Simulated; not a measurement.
# RhN2: one candidate structure

Aim: relax RhN2 from this start, fluorite type (Fm-3m, No. 225), and see where it ends.

Method: DFT PBE, scalar-relativistic, plane waves, PAW.

**1. The structure to begin with**

Symmetry: Fm-3m, No. 225, cubic system. Conventional cell: a = 4.831 Å, b = 4.831 Å, c = 4.831 Å, α = 90.00°, β = 90.00°, γ = 90.00°. Rh (site symmetry m-3m) has 8 N at 2.09 Å as nearest neighbours. N (site symmetry -43m) is surrounded by 4 Rh at 2.09 Å.

Coordinates:

```cif
data_structure
_symmetry_space_group_name_H-M 'P 1'
_symmetry_Int_Tables_number 1
_cell_length_a 3.4163
_cell_length_b 3.4163
_cell_length_c 3.4163
_cell_angle_alpha 60.000
_cell_angle_beta 60.000
_cell_angle_gamma 60.000
_cell_volume 28.19
loop_
_atom_site_label
_atom_site_type_symbol
_atom_site_fract_x
_atom_site_fract_y
_atom_site_fract_z
_atom_site_occupancy
Rh1 Rh 0.00000 0.00000 0.00000 1
N1 N 0.25000 0.25000 0.25000 1
N2 N 0.75000 0.75000 0.75000 1
```

**2. Probe: one point at the start**

Input file input.yaml:

```yaml
crystal:
  lattice:
    - [0.0, 2.4157109202, 2.4157109202]
    - [2.4157109202, 0.0, 2.4157109202]
    - [2.4157109202, 2.4157109202, 0.0]
  atoms:
    - { symbol: Rh, position: [0.0, 0.0, 0.0], spin: 1.0 }
    - { symbol: "N", position: [0.25, 0.25, 0.25] }
    - { symbol: "N", position: [0.75, 0.75, 0.75] }
basis:
  ecutwfc: 420
kpoints:
  mp_grid: { grid: [6, 6, 6] }
hamiltonian:
  xc: pbe
scf:
  occupations: { method: gaussian, width: 0.1 }
  lower_state_search: "off"
output:
  forces: true
  stress: true
  eigenvalues: true
  populations: true
magnetization:
  spin_polarized: true
```

The run is started by

```
$ dft run input.yaml --threads 1 --pin off --max-ram 2560MiB --backend cpu --events-out ev --progress --plain --runs-dir out
```

The program printed, shortened:

```text
[...]
SCF converged after 17 iterations
Magnetization: -0.0000 μB (13.5000 up, 13.5000 down)
Absolute magnetization: 0.0000 μB (∫|ρ↑−ρ↓|, with the PAW one-centre terms)
Spin contamination: 0.0000 ħ² per cell (⟨S²⟩ above its minimum at these occupations)
Per-site moments (μB) at R_I (Å): [(-7.43766593978912e-8, 0.8629776478507316), (-2.8135864219459277e-6, 0.8629776478507316), (-2.8135864218474237e-6, 0.8629776478507316)]
Free energy (F): -7167.161437 eV
[...]
E sigma→0 (E₀):  -7167.154389 eV
Entropy (-TS):   -0.014095 eV (-4.698 meV/atom)
Fermi energy:    15.085362 eV
[...]
--- Forces (eV/Å), atoms counted from 1 ---
  atom   1  Rh    -0.00000000     0.00000000     0.00000000
  atom   2  N      0.00000000     0.00000000     0.00000000
  atom   3  N      0.00000000    -0.00000000    -0.00000000
[...]
--- Stress (GPa, compression-positive) ---
        5.435626       0.000000      -0.000000
        0.000000       5.435626      -0.000000
       -0.000000       0.000000       5.435626
  P = ⅓ Tr σ = 5.4356 GPa (54.356 kbar)
--- Band table (eV; the first three rows and the last of 32) ---
  k-point 0 ↑: bands = ["-64.3161", "-32.1486", "-32.1486", "-32.1486", "-2.0921", "4.1347", "7.7777", "7.7777", "7.7777", "12.6273", "12.6273", "15.4024", "15.4024", "15.4024", "19.4464", "19.4464", "19.4464", "24.6897"]
[...]
--- Löwdin populations: 3 sites ---
  site symbol       q [e]    m [muB]
     0     Rh     15.8716     0.0000
     1      N      5.5161    -0.0000
     2      N      5.5161    -0.0000
  spilling = 0.003563 (of n_electrons = 27.000000)
```

Run time: 2.2 s. Hardware: 1 thread of Intel Xeon 6975P-C (Granite Rapids), shared host; peak memory 0.3 GiB.

Site by site:

```
atom  Löwdin electrons
 Rh1             15.87
  N2              5.52
  N3              5.52
```

Read-out: pressure 5.4 GPa, largest force 0.00 eV/Å, gap on this mesh none (metal). With stress or forces this large, a rough relaxation on a coarse mesh goes ahead of the careful one.

**3. Coarse relaxation**

input.yaml, as its differences from that of step 2:

```diff
@@ -6,3 +6,3 @@
   atoms:
-    - { symbol: Rh, position: [0.0, 0.0, 0.0], spin: 1.0 }
+    - { symbol: Rh, position: [0.0, 0.0, 0.0] }
     - { symbol: "N", position: [0.25, 0.25, 0.25] }
@@ -22,4 +22,6 @@
   eigenvalues: true
-  populations: true
-magnetization:
-  spin_polarized: true
+relax:
+  adjacent_minimum: "off"
+  f_tol: 0.04
+  max_steps: 70
+  cell: { stress_tol: 0.4 }
```

The run is started by

```
$ dft run input.yaml --threads 1 --pin off --max-ram 2560MiB --backend cpu --events-out ev --progress --plain --runs-dir out
```

The program printed:

```text
Warning: RAYON_NUM_THREADS=1 ignored (pool sized by the plan → 1); use --threads N
Engine: dft, x86_64-unknown-linux-gnu
Pseudopotentials: kind: paw
Pseudopotential: Rh, paw, valence charge 17, recommended cutoff 420 eV (normal), Rh.paw
Pseudopotential: N, paw, valence charge 5, recommended cutoff 420 eV (normal), N.paw
Functional definition: PBE
  parameter kappa = 0.804
  parameter beta = 0.06672455060314922
  exchange = pbe_x(kappa = kappa, mu = beta*pi^2/3)
  correlation = pbe_c(beta = beta)
Crystal: 3 atoms, lattice volume = 28.195 Å³
Basis set: ecut = 420 eV, 537 PW (Γ), exchange–correlation on 48×48×48 points (8 copies of the dense FFT grid, shifted against one another)
Bands: 18, of which v1, the nominal top of the filled ones, is band 14 counted from 1 (13 counted from 0)
Symmetry: 48 space group operations
Space group: Fm-3m (ITA 225), of the structure as read, at distance tolerance 3.0e-5 Å
k-points: 16 of 216
Non-local potential: Rh, projectors of the file, l = 0: 3, l = 1: 2, l = 2: 2, l = 3: 1
Non-local potential: N, projectors of the file, l = 0: 2, l = 1: 2, l = 2: 1
PAW form: soft (Blöchl's): semilocal exchange-correlation on the pseudo side does not see the compensation charge
PAW one-centre angular grid: Rh, 590 points (default); XC on 64 Gauss nodes
PAW one-centre angular grid: N, 110 points (default); XC on 64 Gauss nodes
Initial density: superposition of atomic densities (neutral atoms: chi_scale 0, normalization atom), corrected by the library's trained network
Initial wavefunctions: pseudopotential atomic-orbital guess
Functional: x = pbe(κ = 0.804, μ = 0.2195149727645171), c = pbe(β = 0.06672455060314922)
SCF iter   1: F=—  HF=-7167.168368 eV  |F-HF|=—  |Δ(HF+E_count)|=         —  Δρ=1.64e-2  dr2=9.17e-2  ethr=1.77e-3  ⟨swp⟩=5.6  Hψ=1340  notcnv=0
preconditioner: auto → LDOS  [metal: Δε(μ)=0.026 eV  Ē_g=10.357 eV  σ=0.100 eV  W_gap=0.15  n_scr=14 (ndim 8)  ℏωp=30.5 eV  f_vac=0.018  D(μ)=2.38/eV (n_scr^D=26)  β→1.0]
SCF iter   2: F=—  HF=-7167.167134 eV  |F-HF|=—  |Δ(HF+E_count)|=   1.23e-3  Δρ=1.18e-2  dr2=3.69e-2  ethr=3.40e-4  ⟨swp⟩=2.7  Hψ=639  notcnv=0  defer=3
SCF iter   3: F=—  HF=-7167.161432 eV  |F-HF|=—  |Δ(HF+E_count)|=   5.70e-3  Δρ=1.85e-3  dr2=1.07e-3  ethr=1.37e-4  ⟨swp⟩=2.9  Hψ=541  notcnv=0  defer=3
SCF iter   4: F=—  HF=-7167.161429 eV  |F-HF|=—  |Δ(HF+E_count)|=   3.70e-6  Δρ=3.13e-4  dr2=2.04e-5  ethr=3.96e-6  ⟨swp⟩=1.4  Hψ=292  notcnv=0  defer=3
SCF iter   5: F=—  HF=-7167.161437 eV  |F-HF|=—  |Δ(HF+E_count)|=   7.92e-6  Δρ=2.46e-5  dr2=1.47e-7  ethr=7.55e-8  ⟨swp⟩=2.0  Hψ=390  notcnv=0  defer=3
SCF iter   6: F=-7167.161437 eV  HF=-7167.161437 eV  |F-HF|=2.46e-9  |Δ(HF+E_count)|=   1.87e-8  Δρ=3.57e-6  dr2=3.94e-9  ethr=3.70e-10  ⟨swp⟩=5.8  Hψ=1132  notcnv=0
SCF 1 converged in 6 iterations: F = -7167.161437 eV  dr2 = 3.94e-9
relax step   1: F+E_penalty+E_count = -7167.16143662 eV  Δ(F+E_penalty+E_count) = +0.000e0 eV  max|allowed force component| = 2.159e-17 eV/Å  Δτ_max = 0.0000 Å  P = +5.436 GPa  Ω = 28.195 Å³  (6 SCF iters, dr2 threshold 1.00e-7 eV, accepted)
Crystal: 3 atoms, lattice volume = 28.629 Å³
Initial density: handed on by an earlier stage of this run
Initial wavefunctions: those handed on with the density
iter 1 solved again at ethr=6.69e-5 eV; its pass at ethr=3.10e-3 eV (dr2=1.81e-2 eV) is discarded
SCF iter   1: F=—  HF=-7167.170621 eV  |F-HF|=—  |Δ(HF+E_count)|=         —  Δρ=7.30e-3  dr2=1.85e-2  ethr=6.69e-5  ⟨swp⟩=1.0  Hψ=1567  notcnv=0
preconditioner: auto → LDOS  [insulator: Δε(μ)=0.156 eV  Ē_g=10.247 eV  σ=0.100 eV  W_gap=0.51  n_scr=14 (ndim 8)  ℏωp=30.3 eV  f_vac=0.028  D(μ)=2.50/eV (n_scr^D=26)  ε∞_Penn≈9.7  β→1.0]
SCF iter   2: F=—  HF=-7167.168394 eV  |F-HF|=—  |Δ(HF+E_count)|=   2.23e-3  Δρ=2.99e-3  dr2=1.94e-3  ethr=6.69e-5  ⟨swp⟩=1.0  Hψ=288  notcnv=0
SCF iter   3: F=—  HF=-7167.168228 eV  |F-HF|=—  |Δ(HF+E_count)|=   1.67e-4  Δρ=1.30e-3  dr2=5.17e-4  ethr=7.17e-6  ⟨swp⟩=2.6  Hψ=493  notcnv=0
SCF iter   4: F=—  HF=-7167.168172 eV  |F-HF|=—  |Δ(HF+E_count)|=   5.53e-5  Δρ=3.78e-4  dr2=4.72e-5  ethr=1.92e-6  ⟨swp⟩=1.0  Hψ=288  notcnv=0
SCF iter   5: F=—  HF=-7167.168173 eV  |F-HF|=—  |Δ(HF+E_count)|=   8.34e-7  Δρ=5.05e-5  dr2=8.77e-7  ethr=1.75e-7  ⟨swp⟩=1.0  Hψ=288  notcnv=0
SCF iter   6: F=-7167.168173 eV  HF=-7167.168173 eV  |F-HF|=4.43e-10  |Δ(HF+E_count)|=   5.11e-8  Δρ=3.09e-6  dr2=9.95e-10  ethr=1.11e-9  ⟨swp⟩=5.1  Hψ=1182  notcnv=0
SCF 2 converged in 6 iterations: F = -7167.168173 eV  dr2 = 9.95e-10
relax step   2: F+E_penalty+E_count = -7167.16817322 eV  Δ(F+E_penalty+E_count) = -6.737e-3 eV  max|allowed force component| = 4.040e-16 eV/Å  Δτ_max = 0.0000 Å  P = +0.971 GPa  Ω = 28.629 Å³  energy of the carried Pulay correction = -1.858e-3 eV  (6 SCF iters, dr2 threshold 3.00e-7 eV, accepted)
Crystal: 3 atoms, lattice volume = 28.725 Å³
iter 1 solved again at ethr=3.25e-6 eV; its pass at ethr=3.10e-3 eV (dr2=8.77e-4 eV) is discarded
SCF iter   1: F=—  HF=-7167.168180 eV  |F-HF|=—  |Δ(HF+E_count)|=         —  Δρ=1.60e-3  dr2=8.98e-4  ethr=3.25e-6  ⟨swp⟩=1.0  Hψ=1280  notcnv=0
preconditioner: auto → LDOS  [insulator: Δε(μ)=0.142 eV  Ē_g=10.216 eV  σ=0.100 eV  W_gap=0.54  n_scr=14 (ndim 8)  ℏωp=30.2 eV  f_vac=0.028  D(μ)=2.67/eV (n_scr^D=26)  ε∞_Penn≈9.7  β→1.0]
SCF iter   2: F=—  HF=-7167.168072 eV  |F-HF|=—  |Δ(HF+E_count)|=   1.08e-4  Δρ=5.98e-4  dr2=6.82e-5  ethr=3.25e-6  ⟨swp⟩=1.0  Hψ=288  notcnv=0
SCF iter   3: F=—  HF=-7167.168068 eV  |F-HF|=—  |Δ(HF+E_count)|=   3.88e-6  Δρ=2.98e-4  dr2=2.69e-5  ethr=2.53e-7  ⟨swp⟩=2.0  Hψ=480  notcnv=0
SCF iter   4: F=—  HF=-7167.168065 eV  |F-HF|=—  |Δ(HF+E_count)|=   2.80e-6  Δρ=1.09e-4  dr2=3.96e-6  ethr=9.96e-8  ⟨swp⟩=1.0  Hψ=288  notcnv=0
SCF iter   5: F=-7167.168065 eV  HF=-7167.168065 eV  |F-HF|=1.27e-7  |Δ(HF+E_count)|=   4.14e-7  Δρ=2.01e-5  dr2=1.44e-7  ethr=1.11e-9  ⟨swp⟩=3.2  Hψ=1065  notcnv=0
SCF 3 converged in 5 iterations: F = -7167.168065 eV  dr2 = 1.44e-7
relax step   3: F+E_penalty+E_count = -7167.16806485 eV  Δ(F+E_penalty+E_count) = +1.084e-4 eV  max|allowed force component| = 2.035e-16 eV/Å  Δτ_max = 0.0000 Å  P = +0.033 GPa  Ω = 28.725 Å³  energy of the carried Pulay correction = -2.266e-3 eV  (5 SCF iters, dr2 threshold 3.00e-7 eV, accepted)
Initial wavefunctions: pseudopotential atomic-orbital guess (no wavefunctions were taken with the density)
iter 1 solved again at ethr=4.53e-8 eV; its pass at ethr=3.10e-3 eV (dr2=1.22e-5 eV) is discarded
SCF iter   1: F=—  HF=-7167.170264 eV  |F-HF|=—  |Δ(HF+E_count)|=         —  Δρ=1.12e-4  dr2=5.37e-7  ethr=4.53e-8  ⟨swp⟩=3.9  Hψ=2173  notcnv=0
preconditioner: auto → LDOS  [insulator: Δε(μ)=0.135 eV  Ē_g=10.215 eV  σ=0.100 eV  W_gap=0.53  n_scr=14 (ndim 8)  ℏωp=30.2 eV  f_vac=0.028  D(μ)=2.74/eV (n_scr^D=26)  ε∞_Penn≈9.7  β→1.0]
SCF iter   2: F=—  HF=-7167.170269 eV  |F-HF|=—  |Δ(HF+E_count)|=   4.54e-6  Δρ=2.52e-5  dr2=1.52e-7  ethr=1.99e-9  ⟨swp⟩=2.0  Hψ=438  notcnv=0
SCF iter   3: F=—  HF=-7167.170269 eV  |F-HF|=—  |Δ(HF+E_count)|=   1.86e-8  Δρ=5.37e-6  dr2=4.91e-9  ethr=5.63e-10  ⟨swp⟩=1.0  Hψ=288  notcnv=0
SCF iter   4: F=—  HF=-7167.170269 eV  |F-HF|=—  |Δ(HF+E_count)|=  2.36e-11  Δρ=3.85e-6  dr2=4.50e-9  ethr=7.11e-12  ⟨swp⟩=4.5  Hψ=1035  notcnv=0
SCF iter   5: F=-7167.170269 eV  HF=-7167.170269 eV  |F-HF|=5.46e-12  |Δ(HF+E_count)|=  6.22e-10  Δρ=5.17e-7  dr2=2.92e-11  ethr=7.11e-12  ⟨swp⟩=2.4  Hψ=1018  notcnv=0
SCF 4 converged in 5 iterations: F = -7167.170269 eV  dr2 = 2.92e-11
relax step   4: F+E_penalty+E_count = -7167.17026879 eV  Δ(F+E_penalty+E_count) = -2.204e-3 eV  max|allowed force component| = 2.467e-16 eV/Å  Δτ_max = 0.0000 Å  P = +0.141 GPa  Ω = 28.725 Å³  stress off target by 1.41e-1 GPa  SCF on the basis re-selected at this cell (its energy is not comparable with the rows above)  (5 SCF iters)
basis re-selected at this cell: Δ(F+E_penalty+E_count) = -2.204e-3 eV, ΔP = +0.108 GPa vs the last step (what re-selecting the basis moved, of the pressure what is left beyond the Pulay correction that the steps carried, after the strain that the cell walked since its last selection, with what the two solves' SCF thresholds leave and, on support functions, any second-order correction that the steps lacked; it is no measure of the basis error at this ecutwfc). This SCF's stress stands 1.41e-1 GPa from its target on what of the cell is left free (relax.cell.stress_tol is 4.00e-1 GPa) and its largest allowed force component is 2.47e-16 eV/Å (relax.f_tol is 4.00e-2 eV/Å): within both
SCF converged after 5 iterations
Free energy (F): -7167.170269 eV
Harris-Foulkes:  -7167.170269 eV  (|F-HF|=5.46e-12)
Internal energy: -7167.156580 eV  (E = F + TS)
E sigma→0 (E₀):  -7167.163424 eV
Entropy (-TS):   -0.013689 eV (-4.563 meV/atom)
Fermi energy:    14.673818 eV
--- Per-component energies (eV) ---
  E_band       = -154.255419
  E_kinetic    = 823.307644
  E_local      = -2252.612503  (includes V_loc(G=0)·N_el)
  E_nonlocal   = 444.136879
  E_hartree    = 781.553706
  E_xc         = -339.501922
  E_vxc        = -427.999498  (∫ρ·V_xc dr)
  E_paw        = -3837.701223  (= ΣΔE_a)
  E_vpaw       = -304.196350  (= ΣTr[D̂ρ^β])
  E_aug_tail   = 0.000974  (compensation charges beyond the density's cutoff)
  E_ewald      = -2786.340135
  E_smearing   = -0.013689  (= −TS)
  E_closure    = 0.000000  (closes the sum)
  Σ components = -7167.170269   (vs F -7167.170269, Δ=0.00e0)
--- Forces (eV/Å), atoms counted from 1 ---
  atom   1  Rh    -0.00000000    -0.00000000    -0.00000000
  atom   2  N     -0.00000000     0.00000000     0.00000000
  atom   3  N      0.00000000    -0.00000000     0.00000000
  max |Σ_I F_I| component: 3.70e-17 eV/Å
--- Stress (GPa, compression-positive) ---
        0.141291       0.000000       0.000000
        0.000000       0.141291       0.000000
        0.000000       0.000000       0.141291
  P = ⅓ Tr σ = 0.1413 GPa (1.413 kbar)
--- Band table (eV; the first three rows and the last of 16) ---
  k-point 0: bands = ["-64.6751", "-32.5045", "-32.5045", "-32.5045", "-2.3302", "3.7204", "7.5373", "7.5373", "7.5373", "12.2864", "12.2864", "15.0001", "15.0001", "15.0001", "18.9269", "18.9269", "18.9269", "24.1070"]
  k-point 1: bands = ["-64.6741", "-32.5214", "-32.5071", "-32.5071", "-1.9432", "2.7927", "7.7971", "7.7971", "8.9152", "11.9192", "11.9192", "14.1092", "15.0700", "15.0700", "17.8557", "18.6418", "18.6418", "24.8733"]
  k-point 2: bands = ["-64.6720", "-32.5551", "-32.5124", "-32.5124", "-0.9855", "1.5293", "8.3101", "8.3101", "11.1401", "11.7587", "11.7587", "12.3714", "14.2291", "14.2291", "16.2150", "18.5706", "18.5706", "25.6278"]
  k-point 15: bands = ["-64.6695", "-32.5611", "-32.5401", "-32.5297", "0.5185", "0.7229", "7.4028", "9.0518", "10.5903", "10.9261", "11.0306", "13.1523", "14.1957", "15.8642", "15.9564", "17.3157", "18.6774", "26.0994"]
--- Relaxed structure (3 steps of the walk, 3 accepted, 1 SCFs on fresh bases) ---
  F+E_penalty+E_count = -7167.17026879 eV   max|allowed force component| = 2.467e-16 eV/Å   (the final SCF, on the basis selected at the relaxed cell)
  cell:  # Å, volume = 28.7247 Å³
    - [-3.8215290246716913e-35, 2.4307586807940775, 2.430758680794077]
    - [2.430758680794077, 7.834134500576969e-34, 2.430758680794077]
    - [2.430758680794077, 2.4307586807940775, 6.305522890708292e-34]
  atoms:
    - { symbol: Rh, position: [-6.975953485358722e-35, 1.245705979528343e-35, 4.180035620195107e-35] }
    - { symbol: N, position: [0.24999999999999997, 0.25, 0.25] }
    - { symbol: N, position: [0.7499999999999999, 0.7500000000000001, 0.75] }
```

Wall time 3 s (1 thread of Intel Xeon 6975P-C (Granite Rapids), shared host); peak memory 0.31 GiB.

Step by step:

```
step  E - E(step 1) (eV/cell)  largest force component (eV/Å)  pressure (GPa)  volume (Å³)
   1                   0.0000                          0.0000            5.44        28.19
   2                  -0.0067                          0.0000            0.97        28.63
   3                  -0.0066                          0.0000            0.03        28.72
   4                  -0.0088                          0.0000            0.14        28.72
```

Step 1 is the start. Step 4 repeats the geometry before it on a plane-wave basis chosen anew for that cell, so its energy need not be comparable with the rows above.

Lengths and angles in the start's conventional setting:

|  | before | after | change |
| --- | --- | --- | --- |
| a (Å) | 4.831 | 4.862 | +0.6 % |
| b (Å) | 4.831 | 4.862 | +0.6 % |
| c (Å) | 4.831 | 4.862 | +0.6 % |
| volume (Å³/atom) | 9.40 | 9.57 | +1.9 % |
| shortest distance (Å) | 2.092 | 2.105 | +0.6 % |
| space group (0.01 Å) | Fm-3m | Fm-3m | same |

The run keeps the 48 symmetry operations of the start, so it could not have lowered the symmetry.

(Continued in part 2 of 3.)
